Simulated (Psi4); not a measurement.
**VF5 (SMILES [F][V]([F])([F])([F])[F]): M06-2X/6-31G(d) (spherical functions)**

What is the energy change on altering one bond length of VF5 at M06-2X/6-31G* (spherical functions)? 

The calculation is run with Psi4 1.11.

6 further runs of the same task are left out: 2 that didn't finish, 4 set aside as unsound or not needed.

## (1) The system as given

VF5 has 6 atoms, charge 0, and is taken as a singlet. As SMILES, `[F][V]([F])([F])([F])[F]`. Geometry: relaxed at PBE0-D4/def2-TZVP.

Bond lengths: F1–V2 1.734 Å, V2–F3 1.695 Å, V2–F4 1.695 Å, V2–F5 1.734 Å, V2–F6 1.695 Å. Angles: F1–V2–F3 90.0°, F1–V2–F4 90.0°, F1–V2–F5 180.0°, F1–V2–F6 90.0°, F3–V2–F4 120.0°, F3–V2–F5 90.0°, F3–V2–F6 120.0°, F4–V2–F5 90.0°, F4–V2–F6 120.0°, F5–V2–F6 90.0°.

## (2) A single-point energy at M06-2X/6-31G(d) (spherical functions)

File f5v.json:

```json
{
 "schema_name": "qcschema_input",
 "schema_version": 1,
 "molecule": {
  "schema_name": "qcschema_molecule",
  "schema_version": 2,
  "symbols": ["F", "V", "F", "F", "F", "F"],
  "geometry": [-1.23036289, -2.35973881, 1.91262961, -1.89e-05, 3.779e-05, 1.89e-05, 2.89398328, -1.3627193, 0.180809, -2.02389668, -0.83966201, -2.33747783, 1.23066524, 2.3590585, -1.91329101, -0.87035116, 2.20302382, 2.15729245],
  "molecular_charge": 0,
  "molecular_multiplicity": 1,
  "fix_symmetry": "c1",
  "fix_com": true,
  "fix_orientation": true
 },
 "driver": "energy",
 "model": {
  "method": "m06-2x",
  "basis": "6-31G*"
 },
 "keywords": {
  "puream": true,
  "e_convergence": 1e-09,
  "d_convergence": 1e-08,
  "scf_type": "pk",
  "dft_radial_points": 99,
  "dft_spherical_points": 590,
  "scf_properties": ["DIPOLE", "MULLIKEN_CHARGES", "MAYER_INDICES"]
 }
}
```

The run is started by

```console
$ psi4 --qcschema f5v.json -n 1 --memory 2200MB
```

stdout:

```text
[...]
  Running in c1 symmetry.
[...]
  Nuclear repulsion =  482.341107184706630
[...]
  Multiplicity = 1
[...]
  Nalpha       = 34
  Nbeta        = 34
[...]
    Number of basis functions: 104
[...]
   @RKS iter   1: -1442.52146830265633   -1.35552e+00   1.07371e-02 ADIIS/DIIS
[...]
   @RKS iter  14: -1443.01889371757511   -1.20508e-11   3.93492e-09 DIIS
[...]
    Orbital Energies [Eh]
    ---------------------
    Doubly Occupied:
       1A   -198.873081     2A    -25.319304     3A    -25.319218
       4A    -25.319199     5A    -25.280197     6A    -25.280194
       7A    -23.176371     8A    -19.669557     9A    -19.668830
      10A    -19.668828    11A     -3.122494    12A     -2.103350
      13A     -2.103349    14A     -2.099734    15A     -1.369675
      16A     -1.352220    17A     -1.352185    18A     -1.335411
      19A     -1.309456    20A     -0.652093    21A     -0.642822
      22A     -0.642805    23A     -0.629001    24A     -0.628985
      25A     -0.600465    26A     -0.579912    27A     -0.577072
      28A     -0.577066    29A     -0.558783    30A     -0.523330
      31A     -0.523324    32A     -0.521494    33A     -0.513033
      34A     -0.512993
[...]
  @RKS Final Energy: -1443.01889371757511
   => Energetics <=
    Nuclear Repulsion Energy =            482.3411071847066296
    One-Electron Energy =               -2948.0359955996427743
    Two-Electron Energy =                1068.9952601129241430
    DFT Exchange-Correlation Energy =     -46.3192654155632582
    Empirical Dispersion Energy =           0.0000000000000000
    VV10 Nonlocal Energy =                  0.0000000000000000
    Total Energy =                      -1443.0188937175751107
[...]
 Multipole Moments:
 ------------------------------------------------------------------------------------
     Multipole            Electronic (a.u.)      Nuclear  (a.u.)        Total (a.u.)
 ------------------------------------------------------------------------------------
 L = 1.  Multiply by 2.5417464519 to convert [e a0] to [Debye]
 Dipole X            :         -0.0000084           -0.0000946           -0.0001030
 Dipole Y            :         -0.0003770            0.0005290            0.0001520
 Dipole Z            :         -0.0000071            0.0000947            0.0000876
 Magnitude           :                                                    0.0002035
[...]
  Mulliken Charges: (a.u.)
   Center  Symbol    Alpha    Beta     Spin     Total
       1     F     4.70306  4.70306  0.00000 -0.40611
       2     V    10.56598 10.56598  0.00000  1.86803
       3     F     4.67596  4.67596  0.00000 -0.35193
       4     F     4.67596  4.67596  0.00000 -0.35192
       5     F     4.70306  4.70306  0.00000 -0.40611
       6     F     4.67598  4.67598  0.00000 -0.35196
   Total alpha = 34.00000, Total beta = 34.00000, Total charge =  0.00000
  Mayer Bond Indices:
[...]
```

The result, in JSON:

```text
{
 "driver": "energy",
 "model": {
  "method": "m06-2x",
  "basis": "6-31G*"
 },
 "success": true,
 "return_result": -1443.018893717575,
 "properties": {
  "calcinfo_nbasis": 104,
  "calcinfo_nmo": 104,
  "calcinfo_nalpha": 34,
  "calcinfo_nbeta": 34,
  "calcinfo_natom": 6,
  "nuclear_repulsion_energy": 482.34110718470663,
  "return_energy": -1443.018893717575,
  "scf_one_electron_energy": -2948.035995599643,
  "scf_two_electron_energy": 1068.9952601129241,
  "scf_xc_energy": -46.31926541556326,
  "scf_dipole_moment": [-0.00010302223546110323, 0.0001520073468444516, 8.759625433146789e-05],
  "scf_total_energy": -1443.018893717575,
  "scf_iterations": 14
 }
}
```

Run time: 75 s. Hardware: 1 thread of AMD EPYC 7R43 (Zen 3), shared host; peak memory 1.1 GiB.

## (3) The distorted shape at the same level

File job.dat:

```
memory 2200 mb

molecule system {
  0 1
  F     -2.09862023    -1.95088522     1.85838880
  V     -0.86827624     0.40889138    -0.05422191
  F      2.89398328    -1.36271930     0.18080900
  F     -2.89215402    -0.43080842    -2.39171864
  F      0.36240790     2.76791209    -1.96753182
  F     -1.73860851     2.61187740     2.10305164
  units au
  symmetry c1
}

set {
  basis                6-31G*
  reference            rks
  puream               true
  e_convergence        1e-09
  d_convergence        1e-08
  scf_type             pk
  dft_radial_points    99
  dft_spherical_points 590
}

result, w = energy('m06-2x', return_wfn=True)
oeprop(w, 'QUADRUPOLE', 'LOWDIN_CHARGES', 'DIPOLE')
print_variables()
```

The run is started by

```console
$ psi4 -n 1 job.dat job.out
```

job.out:

```text
[...]
  Running in c1 symmetry.
[...]
  Nuclear repulsion =  458.770774479374779
[...]
  Multiplicity = 1
[...]
  Nalpha       = 34
  Nbeta        = 34
[...]
    Number of basis functions: 104
[...]
   @RKS iter   1: -1442.31035984231289   -1.33430e+00   1.13636e-02 DIIS/ADIIS
[...]
   @RKS iter  18: -1442.93835911849465   -5.68434e-12   4.79841e-09 DIIS
[...]
    Orbital Energies [Eh]
    ---------------------
    Doubly Occupied:
       1A   -198.908653     2A    -25.348445     3A    -25.348396
       4A    -25.311080     5A    -25.311075     6A    -25.227466
       7A    -23.206106     8A    -19.700099     9A    -19.699881
      10A    -19.698509    11A     -3.144836    12A     -2.128644
      13A     -2.124336    14A     -2.112187    15A     -1.389231
      16A     -1.377380    17A     -1.360963    18A     -1.334712
      19A     -1.237320    20A     -0.674783    21A     -0.653609
      22A     -0.651609    23A     -0.643074    24A     -0.629918
      25A     -0.610254    26A     -0.591386    27A     -0.571907
      28A     -0.552282    29A     -0.552032    30A     -0.544540
      31A     -0.538375    32A     -0.474980    33A     -0.461390
      34A     -0.458544
[...]
  @RKS Final Energy: -1442.93835911849465
   => Energetics <=
    Nuclear Repulsion Energy =            458.7707744793747793
    One-Electron Energy =               -2900.4479893636344059
    Two-Electron Energy =                1044.9964658550875356
    DFT Exchange-Correlation Energy =     -46.2576100893224336
    Empirical Dispersion Energy =           0.0000000000000000
    VV10 Nonlocal Energy =                  0.0000000000000000
    Total Energy =                      -1442.9383591184946454
[...]
 Multipole Moments:
 ------------------------------------------------------------------------------------
     Multipole            Electronic (a.u.)      Nuclear  (a.u.)        Total (a.u.)
 ------------------------------------------------------------------------------------
 L = 1.  Multiply by 2.5417464519 to convert [e a0] to [Debye]
 Dipole X            :         -0.9159445            0.1281278           -0.7878166
 Dipole Y            :          0.4314880           -0.0603584            0.3711296
 Dipole Z            :         -0.0570387            0.0079835           -0.0490552
 Magnitude           :                                                    0.8722377
 L = 2.  Multiply by 1.3450342976 to convert [e a0^2] to [Debye ang]
 Quadrupole XX       :       -230.7093127          197.4303487          -33.2789639
 Quadrupole XY       :         10.0286016           -9.2662947            0.7623069
[...]
```

It took 95 s on 1 thread of AMD EPYC 7R43 (Zen 3), shared host; peak memory 1.1 GiB.

## (4) Results

At M06-2X/6-31G* (spherical functions):

```
                                                         quantity           value
                                        first shape: total energy  -1443.01889 Eh
                                       first shape: dipole moment          0.00 D
                                         first shape: HOMO energy       -13.96 eV
                                         first shape: LUMO energy        -4.45 eV
                                       first shape: HOMO–LUMO gap         9.51 eV
                                    distorted shape: total energy  -1442.93836 Eh
                                   distorted shape: dipole moment          2.22 D
                                     distorted shape: HOMO energy       -12.48 eV
                                     distorted shape: LUMO energy        -5.35 eV
                                   distorted shape: HOMO–LUMO gap         7.13 eV
energy change with the V2–F3 bond stretched from 1.695 to 2.204 Å        2.191 eV
```

What this shows: With the V2–F3 bond stretched from 1.695 to 2.204 Å the energy rises by 2.19 eV (51 kcal/mol). The first shape isn't relaxed at this level, so the change isn't measured from a minimum. Mulliken charges (first shape) run from -0.41 on F1 to +1.87 on V2; they depend strongly on the basis.
